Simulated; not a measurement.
# ZnGeBr4: one candidate structure

Aim: relax ZnGeBr4 from this start, zircon type (I4_1/amd, No. 141), and see where it ends.

Program: an electronic-structure code. Level of theory: DFT PBE, scalar-relativistic, plane waves, PAW. These are calculated values, not measurements.

### 1 The system as given

It takes space group I4_1/amd (No. 141, tetragonal). The conventional cell has a = 9.109 Å, b = 9.109 Å, c = 8.249 Å, α = 90.00°, β = 90.00°, γ = 90.00°. Zn (site symmetry -4m2) is surrounded by 8 Br at 2.93 to 3.14 Å. Around Ge (site symmetry -4m2) lie 4 Br at 2.24 Å. Br (site symmetry m) has 1 Ge at 2.24 Å and 2 Zn at 2.93 to 3.14 Å in its first shell of neighbours.

Structure file:

```
Zn Ge Br
1.0
    -4.55447    4.55447    4.12439
     4.55447   -4.55447    4.12439
     4.55447    4.55447   -4.12439
Zn Ge Br
2 2 8
Direct
  0.75000 0.25000 0.50000
  0.00000 0.00000 0.00000
  0.25000 0.75000 0.50000
  0.50000 0.50000 0.00000
  0.13680 0.32110 0.81570
  0.07110 0.75540 0.68430
  0.50540 0.32110 0.18430
  0.07110 0.38680 0.31570
  0.61320 0.92890 0.68430
  0.67890 0.86320 0.18430
  0.24460 0.92890 0.31570
  0.67890 0.49460 0.81570
```

### 2 A first look at the start

input.yaml reads:

```yaml
crystal:
  lattice:
    - [-4.5544662251, 4.5544662251, 4.1243887967]
    - [4.5544662251, -4.5544662251, 4.1243887967]
    - [4.5544662251, 4.5544662251, -4.1243887967]
  atoms:
    - { symbol: Zn, position: [0.75, 0.25, 0.5] }
    - { symbol: Zn, position: [0.0, 0.0, 0.0] }
    - { symbol: Ge, position: [0.25, 0.75, 0.5] }
    - { symbol: Ge, position: [0.5, 0.5, 0.0] }
    - { symbol: Br, position: [0.1368, 0.3211, 0.8157] }
    - { symbol: Br, position: [0.0711, 0.7554, 0.6843] }
    - { symbol: Br, position: [0.5054, 0.3211, 0.1843] }
    - { symbol: Br, position: [0.0711, 0.3868, 0.3157] }
    - { symbol: Br, position: [0.6132, 0.9289, 0.6843] }
    - { symbol: Br, position: [0.6789, 0.8632, 0.1843] }
    - { symbol: Br, position: [0.2446, 0.9289, 0.3157] }
    - { symbol: Br, position: [0.6789, 0.4946, 0.8157] }
basis:
  ecutwfc: 420
kpoints:
  mp_grid: { grid: [4, 4, 4] }
hamiltonian:
  xc: pbe
scf:
  occupations: { method: gaussian, width: 0.1 }
  lower_state_search: "off"
output:
  forces: true
  stress: true
  eigenvalues: true
```

Command:

```sh
dft run input.yaml --threads 1 --pin off --max-ram 2560MiB --backend cpu --events-out ev --progress --plain --runs-dir out
```

Log:

```text
[... 38 lines left out ...]
SCF 1 converged in 9 iterations: F = -37495.314815 eV  dr2 = 7.34e-9
SCF converged after 9 iterations
Free energy (F): -37495.314815 eV
Harris-Foulkes:  -37495.314815 eV  (|F-HF|=1.81e-8)
Internal energy: -37495.310521 eV  (E = F + TS)
E sigma→0 (E₀):  -37495.312668 eV
Entropy (-TS):   -0.004295 eV (-0.358 meV/atom)
Fermi energy:    5.431905 eV
--- Per-component energies (eV) ---
  E_band       = -595.012827
  E_kinetic    = 1561.115707
  E_local      = -12390.753869  (includes V_loc(G=0)·N_el)
  E_nonlocal   = 2634.249853
  E_hartree    = 5085.631796
  E_xc         = -2540.637731
  E_vxc        = -1060.099783  (∫ρ·V_xc dr)
  E_paw        = -25668.982983  (= ΣΔE_a)
  E_vpaw       = -1510.789356  (= ΣTr[D̂ρ^β])
  E_aug_tail   = -0.000221  (compensation charges beyond the density's cutoff)
  E_ewald      = -6175.933072
  E_smearing   = -0.004295  (= −TS)
  E_closure    = 0.000000  (closes the sum)
  Σ components = -37495.314815   (vs F -37495.314815, Δ=0.00e0)
--- Forces (eV/Å), atoms counted from 1 ---
  atom   1  Zn     0.00000000     0.00000000     0.00000000
  atom   2  Zn    -0.00000000     0.00000000    -0.00000000
  atom   3  Ge     0.00000000     0.00000000     0.00000000
  atom   4  Ge    -0.00000000    -0.00000000    -0.00000000
  atom   5  Br    -0.00000000    -2.02941153    -0.65001985
  atom   6  Br     2.02941153     0.00000000    -0.65001985
  atom   7  Br    -0.00000000     2.02941153    -0.65001985
  atom   8  Br    -2.02941153     0.00000000    -0.65001985
  atom   9  Br     0.00000000     2.02941153     0.65001985
  atom  10  Br     2.02941153     0.00000000     0.65001985
  atom  11  Br     0.00000000    -2.02941153     0.65001985
  atom  12  Br    -2.02941153     0.00000000     0.65001985
  max |Σ_I F_I| component: 4.44e-16 eV/Å
--- Stress (GPa, compression-positive) ---
        8.819355       0.000000       0.000000
        0.000000       8.819355       0.000000
        0.000000      -0.000000      10.532555
  P = ⅓ Tr σ = 9.3904 GPa (93.904 kbar)
--- Band table (eV; the first three rows and the last of 13) ---
  k-point 0: bands = ["-21.2549", "-21.2549", "-21.2548", "-21.2548", "-21.2445", "-21.2444", "-21.1934", "-21.1933", "-21.1793", "-21.1792", "-12.3092", "-11.9745", "-11.2315", "-11.1829", "-11.0275", "-11.0275", "-10.8646", "-10.8646", "-5.1321", "-4.5111", "-1.7980", "-1.4574", "-1.4574", "-1.4474", "-1.1437", "-1.1281", "-1.1274", "-1.1174", "-1.1174", "-1.0725", "-1.0200", "-1.0200", "-0.6463", "-0.6192", "-0.4224", "-0.3590", "-0.3590", "0.1590", "0.5387", "1.1422", "1.1422", "1.3010", "1.3010", "1.3844", "1.9230", "1.9536", "1.9574", "2.0345", "2.0345", "2.2817", "2.3897", "2.3897", "3.1133", "4.4626", "6.5341", "7.1732", "7.1732", "7.7514", "8.3928", "8.3928", "8.5656", "8.6648", "8.8711", "9.9703"]
  k-point 1: bands = ["-21.2549", "-21.2549", "-21.2548", "-21.2548", "-21.2445", "-21.2444", "-21.1934", "-21.1933", "-21.1793", "-21.1792", "-12.2585", "-12.0196", "-11.2406", "-11.2032", "-11.0175", "-10.9868", "-10.9000", "-10.8745", "-4.9966", "-4.5367", "-1.7184", "-1.5201", "-1.4587", "-1.3363", "-1.1910", "-1.1879", "-1.1476", "-1.1441", "-1.1163", "-1.1141", "-1.0762", "-1.0301", "-0.8712", "-0.6166", "-0.4851", "-0.2764", "-0.2654", "0.3630", "0.6027", "0.9382", "1.2262", "1.2441", "1.3535", "1.4658", "1.7119", "1.7323", "1.8206", "1.9294", "2.1296", "2.1471", "2.3165", "2.4187", "3.9205", "4.8677", "6.3550", "6.4563", "7.4850", "7.9501", "8.0923", "8.3759", "8.7846", "9.0131", "9.2617", "9.2621"]
  k-point 2: bands = ["-21.2548", "-21.2548", "-21.2548", "-21.2548", "-21.2445", "-21.2445", "-21.1933", "-21.1933", "-21.1792", "-21.1792", "-12.1365", "-12.1365", "-11.2348", "-11.2348", "-10.9711", "-10.9711", "-10.9170", "-10.9170", "-4.7127", "-4.7127", "-1.4924", "-1.4924", "-1.4129", "-1.4129", "-1.3318", "-1.3318", "-1.1666", "-1.1666", "-1.0909", "-1.0909", "-1.0781", "-1.0781", "-0.9149", "-0.9149", "-0.4207", "-0.4207", "0.3511", "0.3511", "0.8466", "0.8466", "0.9261", "0.9261", "1.4787", "1.4787", "1.6615", "1.6615", "1.8284", "1.8284", "2.1350", "2.1350", "2.3134", "2.3134", "5.2125", "5.2125", "5.7362", "5.7362", "8.0093", "8.0093", "8.3219", "8.3219", "8.3687", "8.3687", "9.8434", "9.8434"]
  k-point 12: bands = ["-21.2548", "-21.2548", "-21.2548", "-21.2548", "-21.2445", "-21.2445", "-21.1933", "-21.1933", "-21.1792", "-21.1792", "-12.1103", "-12.1103", "-11.2641", "-11.2641", "-11.0542", "-11.0542", "-10.8415", "-10.8415", "-4.6623", "-4.6623", "-1.8171", "-1.8171", "-1.3060", "-1.3060", "-1.1664", "-1.1664", "-1.1213", "-1.1213", "-1.0902", "-1.0902", "-1.0093", "-1.0093", "-0.9720", "-0.9720", "-0.2494", "-0.2494", "0.5359", "0.5359", "0.6485", "0.6485", "1.1384", "1.1384", "1.4982", "1.4982", "1.5820", "1.5820", "1.7095", "1.7095", "1.7706", "1.7706", "2.2218", "2.2218", "4.5287", "4.5287", "6.1993", "6.1993", "7.8334", "7.8334", "8.9684", "8.9684", "9.1567", "9.1567", "10.1362", "10.1362"]
```

Run time: 25 s. Hardware: 1 thread of Arm Neoverse V1, shared host; peak memory 0.68 GiB.

The probe gives pressure 9.4 GPa, largest force 2.13 eV/Å, gap on this mesh 0.14 eV. 

(Continued in part 2 of 3.)
